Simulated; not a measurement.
**A bilayer of two SbAs sheets of the honeycomb type: two sheets slid over each other**

Computed with an electronic-structure code (DFT PBE+D3(BJ), scalar-relativistic, plane waves, PAW, unless a step's input says otherwise).

### 1 The structure to begin with

The structure is trigonal, space group P3m1 (No. 156). Conventional cell: a = 3.824 Å, b = 3.824 Å, c = 28.000 Å, α = 90.00°, β = 90.00°, γ = 120.00°. As (site symmetry 3m) is surrounded by 3 Sb at 2.68 Å. Sb (site symmetry 3m) is surrounded by 3 As at 2.68 Å.

Coordinates:

```cif
data_structure
_symmetry_space_group_name_H-M 'P 1'
_symmetry_Int_Tables_number 1
_cell_length_a 3.8236
_cell_length_b 3.8236
_cell_length_c 28.0000
_cell_angle_alpha 90.000
_cell_angle_beta 90.000
_cell_angle_gamma 120.000
_cell_volume 354.51
loop_
_atom_site_label
_atom_site_type_symbol
_atom_site_fract_x
_atom_site_fract_y
_atom_site_fract_z
_atom_site_occupancy
As1 As 0.33333 0.66667 0.52713 1
Sb1 Sb 0.66667 0.33333 0.47287 1
```

This sheet was relaxed beforehand with the same method; its gap on the mesh is 1.40 eV.

### 3 Setting up the map

Atoms count from 1 in the order of the input.

The upper layer of a bilayer is slid over the lower one; relaxed at each slide: nothing; the origin of the map has Sb4 above As1; the distance between the facing planes is held at 4.23 Å.

The axes are (1) slide of the upper layer along the first cell vector, from Sb4 above As1: 6 values from 0.000 to 0.833, periodic; (2) slide of the upper layer along the second cell vector, from Sb4 above As1: 6 values from 0.000 to 0.833, periodic.

Nothing else is relaxed. Points are written as (first, second).

The two vectors of the plane (Å): (3.824, 0.000, 0.000); (-1.912, 3.311, 0.000).

(The set-up runs are not shown.)

### 4 Grid point (0/6, 0/6) of the map's two axes

input.yaml reads:

```yaml
crystal:
  lattice:
    - [3.8235740955, 0.0, 0.0]
    - [-1.9117870477, 3.3113122999, 0.0]
    - [0.0, 0.0, 20.5389605905]
  atoms:
    - { symbol: As, position: [0.3333333333, 0.6666666667, 0.293076189] }
    - { symbol: Sb, position: [0.6666666667, 0.3333333333, 0.2190957999] }
    - { symbol: As, position: [0.0, 1.0, 0.5730066299] }
    - { symbol: Sb, position: [0.3333333333, 0.6666666667, 0.4990262409] }
basis:
  ecutwfc: 420
kpoints:
  mp_grid: { grid: [9, 9, 1] }
hamiltonian:
  xc: pbe
  dispersion: d3bj
scf:
  occupations: { method: gaussian, width: 0.05 }
output:
  forces: true
  eigenvalues: true
  write_density: true
  write_potential: true
  elf: true
  volumetric_format: npy
efield:
  axis: 3
  dipole_correction: true
  ramp_width: 0.04
```

Launch:

```console
$ dft run input.yaml --threads 1 --pin off --max-ram 3072MiB --backend cpu --events-out ev --progress --plain --runs-dir out
```

Q: Estimate wall time and peak memory on 1 thread of Arm Neoverse V1, shared host.

About 16 s, with a peak of 0.45 GiB.
